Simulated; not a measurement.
# TiSi: from the formula to the lowest cell found, part 3 of 3

Given only the formula TiSi, which structure is lowest? The search draws trial cells, screens them on a coarse mesh and refines a short list.

DFT PBE, scalar-relativistic, plane waves, PAW. Earlier steps stand in the parts before.

## (8) c07: relaxation on the finer mesh

The input, input.yaml:

```yaml
crystal:
  lattice:
    - [-1.7846890152, 1.7846890152, 9.4051826832]
    - [1.7846890152, -1.7846890152, 9.4051826832]
    - [1.7846890152, 1.7846890152, -9.4051826832]
  atoms:
    - { symbol: Ti, position: [0.9469328179, 0.4469328179, 0.5] }
    - { symbol: Ti, position: [0.8030671821, 0.8030671821, 0.0] }
    - { symbol: Ti, position: [0.5530671821, 0.0530671821, 0.5] }
    - { symbol: Ti, position: [0.1969328179, 0.1969328179, 0.0] }
    - { symbol: Si, position: [0.0830473018, 0.5830473018, 0.5] }
    - { symbol: Si, position: [0.6669526982, 0.6669526982, 0.0] }
    - { symbol: Si, position: [0.4169526982, 0.9169526982, 0.5] }
    - { symbol: Si, position: [0.3330473018, 0.3330473018, 0.0] }
basis:
  ecutwfc: 420
kpoints:
  mp_grid: { grid: [12, 12, 12] }
hamiltonian:
  xc: pbe
scf:
  occupations: { method: gaussian, width: 0.1 }
output:
  forces: true
  stress: true
  eigenvalues: true
  write_density: true
  write_potential: true
  elf: true
  volumetric_format: npy
relax:
  adjacent_minimum: "off"
  f_tol: 0.01
  max_steps: 80
  cell: { stress_tol: 0.05 }
```

Launch:

```console
> dft run input.yaml --threads 1 --pin off --max-ram 2560MiB --backend cpu --events-out ev --progress --plain --runs-dir out
```

Output, shortened:

```text
[...]
relax step   4: F+E_penalty+E_count = -12548.00543263 eV  Δ(F+E_penalty+E_count) = +1.380e-5 eV  max|allowed force component| = 1.548e-3 eV/Å  Δτ_max = 0.0000 Å  P = -0.007 GPa  Ω = 119.731 Å³  stress off target by 1.15e-2 GPa  SCF on the basis re-selected at this cell (its energy is not [...]
SCF converged after 8 iterations
Free energy (F): -12548.005433 eV
[...]
E sigma→0 (E₀):  -12547.996983 eV
[...]
    - { symbol: Ti, position: [0.1968815741675304, 0.1968815741675304, -8.262096202800642e-37] }
    - { symbol: Si, position: [0.0829221219699224, 0.5829221219699223, 0.49999999999999994] }
    - { symbol: Si, position: [0.6670778780300776, 0.6670778780300776, -1.019790162385447e-35] }
    - { symbol: Si, position: [0.4170778780300775, 0.9170778780300775, 0.49999999999999994] }
    - { symbol: Si, position: [0.3329221219699224, 0.3329221219699224, -1.5109874850136084e-35] }
```

Wall time 4 min (1 thread of Intel Xeon at 2.70GHz, shared host); peak memory 0.84 GiB.

## (9) Ranking on the finer mesh

| name | space group | atoms | V (Å³/atom) | over the lowest (meV/atom) | over the elements (eV/atom) | gap on mesh (eV) | same as |
| --- | --- | --- | --- | --- | --- | --- | --- |
| c21 | Pnma (No. 62) | 8 | 14.92 | 0 | -0.77 | 0.00 | - |
| c01 | Cmcm (No. 63) | 4 | 14.93 | 3 | -0.77 | 0.00 | - |
| c07 | I4_1/amd (No. 141) | 8 | 14.97 | 11 | -0.76 | 0.00 | - |

Energies over the elements are uncorrected, from the elements' standard structures.

## (10) c21 under r2SCAN, at the PBE geometry

The input, input.yaml:

```yaml
crystal:
  lattice:
    - [6.5350078858, 0.0, 0.0]
    - [0.0, 3.6478613838, 0.0]
    - [0.0, 0.0, 5.0081059538]
  atoms:
    - { symbol: Ti, position: [0.8238742413, 0.75, 0.8711870951] }
    - { symbol: Ti, position: [0.1761257587, 0.25, 0.1288129049] }
    - { symbol: Ti, position: [0.6761257587, 0.25, 0.3711870951] }
    - { symbol: Ti, position: [0.3238742413, 0.75, 0.6288129049] }
    - { symbol: Si, position: [0.956066678, 0.75, 0.3539977869] }
    - { symbol: Si, position: [0.043933322, 0.25, 0.6460022131] }
    - { symbol: Si, position: [0.456066678, 0.75, 0.1460022131] }
    - { symbol: Si, position: [0.543933322, 0.25, 0.8539977869] }
basis:
  ecutwfc: 500
kpoints:
  mp_grid: { grid: [6, 8, 6] }
hamiltonian:
  xc: r2scan
scf:
  occupations: { method: gaussian, width: 0.1 }
output:
  forces: true
  stress: true
  eigenvalues: true
```

Launch:

```console
> dft run input.yaml --threads 1 --pin off --max-ram 2560MiB --backend cpu --events-out ev --progress --plain --runs-dir out
```

Output, shortened:

```text
[...]
SCF converged after 7 iterations
Free energy (F): -12580.166723 eV
[...]
E sigma→0 (E₀):  -12580.160707 eV
Entropy (-TS):   -0.012032 eV (-1.504 meV/atom)
Fermi energy:    12.881067 eV
[...]
--- Forces (eV/Å), atoms counted from 1 ---
  atom   1  Ti    -0.00977828    -0.00000000    -0.00049833
  atom   2  Ti     0.00977828     0.00000000     0.00049833
  atom   3  Ti     0.00977828    -0.00000000    -0.00049833
[...]
  atom   5  Si     0.02224997     0.00000000     0.09495981
  atom   6  Si    -0.02224997    -0.00000000    -0.09495981
  atom   7  Si     0.02224997     0.00000000    -0.09495981
  atom   8  Si    -0.02224997    -0.00000000     0.09495981
[...]
--- Stress (GPa, compression-positive) ---
       -1.724972      -0.000000       0.000000
       -0.000000      -2.053174      -0.000000
        0.000000      -0.000000      -1.913964
  P = ⅓ Tr σ = -1.8974 GPa (-18.974 kbar)
--- Band table (eV; the first three rows and the last of 80) ---
[...]
```

It took 40 s on 1 thread of Intel Xeon at 2.70GHz, shared host; peak memory 0.82 GiB.

## (11) c01 under r2SCAN, at the PBE geometry

The input, input.yaml:

```yaml
crystal:
  lattice:
    - [1.7621253975, -4.6998080623, 0.0]
    - [1.7621253975, 4.6998080623, 0.0]
    - [0.0, 0.0, 3.6062872598]
  atoms:
    - { symbol: Ti, position: [0.1441413279, 0.8558586721, 0.25] }
    - { symbol: Ti, position: [0.8558586721, 0.1441413279, 0.75] }
    - { symbol: Si, position: [0.5834182794, 0.4165817206, 0.75] }
    - { symbol: Si, position: [0.4165817206, 0.5834182794, 0.25] }
basis:
  ecutwfc: 500
kpoints:
  mp_grid: { grid: [12, 12, 10] }
hamiltonian:
  xc: r2scan
scf:
  occupations: { method: gaussian, width: 0.1 }
output:
  forces: true
  stress: true
  eigenvalues: true
```

Launch:

```console
> dft run input.yaml --threads 1 --pin off --max-ram 2560MiB --backend cpu --events-out ev --progress --plain --runs-dir out
```

Output, shortened:

```text
[...]
SCF converged after 7 iterations
Free energy (F): -6290.068709 eV
[...]
E sigma→0 (E₀):  -6290.065366 eV
Entropy (-TS):   -0.006685 eV (-1.671 meV/atom)
Fermi energy:    12.964670 eV
[...]
--- Forces (eV/Å), atoms counted from 1 ---
  atom   1  Ti     0.00000000     0.03778366     0.00000000
  atom   2  Ti     0.00000000    -0.03778366    -0.00000000
  atom   3  Si     0.00000000     0.08020103     0.00000000
[...]
--- Stress (GPa, compression-positive) ---
       -1.555197       0.000000       0.000000
        0.000000      -2.023357      -0.000000
        0.000000      -0.000000      -2.007365
  P = ⅓ Tr σ = -1.8620 GPa (-18.620 kbar)
--- Band table (eV; the first three rows and the last of 258) ---
  k-point 0: bands = ["-46.3463", "-46.3082", "-21.6465", "-21.5928", "-21.5655", "-21.5136", "-21.4853", "-21.4584", "0.3050", "5.9461", "8.7353", "10.3460", "10.6400", "10.7754", "12.2168", "13.2467", "13.4007", "13.6226", "13.8794", "14.5536"]
[...]
```

It took 34 s on 1 thread of Intel Xeon at 2.70GHz, shared host; peak memory 0.78 GiB.

## (12) c07 under r2SCAN, at the PBE geometry

The input, input.yaml:

```yaml
crystal:
  lattice:
    - [-1.7840520665, 1.7840520665, 9.4043796969]
    - [1.7840520665, -1.7840520665, 9.4043796969]
    - [1.7840520665, 1.7840520665, -9.4043796969]
  atoms:
    - { symbol: Ti, position: [0.9468815742, 0.4468815742, 0.5] }
    - { symbol: Ti, position: [0.8031184258, 0.8031184258, 0.0] }
    - { symbol: Ti, position: [0.5531184258, 0.0531184258, 0.5] }
    - { symbol: Ti, position: [0.1968815742, 0.1968815742, 0.0] }
    - { symbol: Si, position: [0.082922122, 0.582922122, 0.5] }
    - { symbol: Si, position: [0.667077878, 0.667077878, 0.0] }
    - { symbol: Si, position: [0.417077878, 0.917077878, 0.5] }
    - { symbol: Si, position: [0.332922122, 0.332922122, 0.0] }
basis:
  ecutwfc: 500
kpoints:
  mp_grid: { grid: [12, 12, 12] }
hamiltonian:
  xc: r2scan
scf:
  occupations: { method: gaussian, width: 0.1 }
output:
  forces: true
  stress: true
  eigenvalues: true
```

Launch:

```console
> dft run input.yaml --threads 1 --pin off --max-ram 2560MiB --backend cpu --events-out ev --progress --plain --runs-dir out
```

Output, shortened:

```text
[...]
SCF converged after 7 iterations
Free energy (F): -12580.067198 eV
[...]
E sigma→0 (E₀):  -12580.059375 eV
Entropy (-TS):   -0.015645 eV (-1.956 meV/atom)
Fermi energy:    12.940024 eV
[...]
--- Forces (eV/Å), atoms counted from 1 ---
  atom   1  Ti    -0.00000000     0.00000000    -0.04285883
  atom   2  Ti     0.00000000    -0.00000000     0.04285883
  atom   3  Ti     0.00000000    -0.00000000     0.04285883
[...]
  atom   5  Si     0.00000000     0.00000000     0.08135559
  atom   6  Si     0.00000000     0.00000000    -0.08135559
  atom   7  Si     0.00000000     0.00000000    -0.08135559
  atom   8  Si     0.00000000     0.00000000     0.08135559
[...]
--- Stress (GPa, compression-positive) ---
       -1.735243      -0.000000       0.000000
       -0.000000      -1.735243       0.000000
        0.000000       0.000000      -2.040494
  P = ⅓ Tr σ = -1.8370 GPa (-18.370 kbar)
--- Band table (eV; the first three rows and the last of 163) ---
[...]
```

Run time: 91 s. Hardware: 1 thread of Intel Xeon at 2.70GHz, shared host; peak memory 1.1 GiB.

| name | PBE (meV/atom) | r2SCAN (meV/atom) |
| --- | --- | --- |
| c21 | 0 | 0 |
| c01 | 3 | 4 |
| c07 | 11 | 13 |

## (13) What came out

What follows sums up all 3 parts.

| quantity | value |
| --- | --- |
| candidates run, distinct ends | 24, 17 |
| lowest on the finer mesh | c21, Pnma (No. 62) |

In words: On the finer mesh c21 (Pnma) is lowest, 3 meV/atom under c01 (Cmcm). That margin is within the noise. The screen had put c01 first. r2SCAN single points keep the same cell lowest. This is the lowest found among small cells, not a proof of the ground state.
